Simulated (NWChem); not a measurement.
System meant: C4H9O, doublet; SMILES CCCC[O]

NWChem input:

```
start job
memory heap 200 mb stack 900 mb global 1100 mb
geometry units angstroms noautoz
  C     -0.196790    -2.352579     0.170117
  C     -0.358171    -0.919850    -0.334996
  C      0.705970     0.044420     0.194913
  C      0.433713     1.501670    -0.202471
  O     -0.751016     2.024370     0.165593
  H      0.783611    -2.781066    -0.126867
  H     -0.252448    -2.396898     1.277975
  H     -0.986984    -3.019018    -0.230609
  H     -1.351872    -0.516156    -0.043565
  H     -0.340407    -0.907391    -1.448343
  H      0.737931    -0.008033     1.306046
  H      1.718878    -0.247379    -0.161616
  H      1.283320     2.187246     0.091992
  H      0.477648     1.605749    -1.333077
end
basis spherical
  * library def2-svp
end
dft
  odft
  mult 2
  xc b3lyp
  iterations 4
  mulliken
end
task dft energy
```

End of the output:

```
     --------------------------
     Expectation value of S2:
     --------------------------
      <S2> =      0.7534 (Exact =     0.7500)

 center of mass
 --------------
 x =  -0.05456303 y =   0.15454129 z =   0.01703198

 moments of inertia (a.u.)
 ------------------
         752.038587330003           0.000000000000           0.000000000000
           0.000000000000         137.921701083999          -0.000000000000
           0.000000000000          -0.000000000000         815.419693845000

     Multipole analysis of the density
     ---------------------------------

     L   x y z        total         alpha         beta         nuclear
     -   - - -        -----         -----         ----         -------
     0   0 0 0     -0.000000    -21.000000    -20.000000     41.000000

     1   1 0 0      0.635973      0.739849     -0.103876     -0.000000
     1   0 1 0     -0.306414     -2.027398      1.720985      0.000000
     1   0 0 1     -0.245091     -0.154370     -0.090721     -0.000000

     2   2 0 0    -24.669518    -46.936937    -44.250684     66.518103
     2   1 1 0      2.695720     -1.813175     -5.052087      9.560982
     2   1 0 1      0.140428     -0.167784     -0.656586      0.964798
     2   0 2 0    -26.374265   -227.128540   -212.517629    413.271904
     2   0 1 1     -0.772083      1.435817      2.058060     -4.265960
     2   0 0 2    -23.536741    -28.415509    -26.605946     31.484714

 ------------------------------------------------------------------------
 dft energy failed                                                                                  0
 ------------------------------------------------------------------------
 ------------------------------------------------------------------------
  current input line :
    29: task dft energy
 ------------------------------------------------------------------------
 ------------------------------------------------------------------------
 This type of error is most commonly associated with calculations not reaching convergence criteria
 ------------------------------------------------------------------------
 For more information see the NWChem manual at https://nwchemgit.github.io

0:dft energy failed:Received an Error in Communication
```

Task: Can this run be used? If not, why, and what is the fix?

Result: Convergence was not reached. Cause: the SCF was allowed too few iterations. This input runs:
```
start job
memory heap 200 mb stack 900 mb global 1100 mb
geometry units angstroms noautoz
  C     -0.196790    -2.352579     0.170117
  C     -0.358171    -0.919850    -0.334996
  C      0.705970     0.044420     0.194913
  C      0.433713     1.501670    -0.202471
  O     -0.751016     2.024370     0.165593
  H      0.783611    -2.781066    -0.126867
  H     -0.252448    -2.396898     1.277975
  H     -0.986984    -3.019018    -0.230609
  H     -1.351872    -0.516156    -0.043565
  H     -0.340407    -0.907391    -1.448343
  H      0.737931    -0.008033     1.306046
  H      1.718878    -0.247379    -0.161616
  H      1.283320     2.187246     0.091992
  H      0.477648     1.605749    -1.333077
end
basis spherical
  * library def2-svp
end
dft
  odft
  mult 2
  xc b3lyp
  iterations 150
  mulliken
end
task dft energy
```
It converges to -232.82612 Ha (B3LYP/def2-SVP, spin-unrestricted).
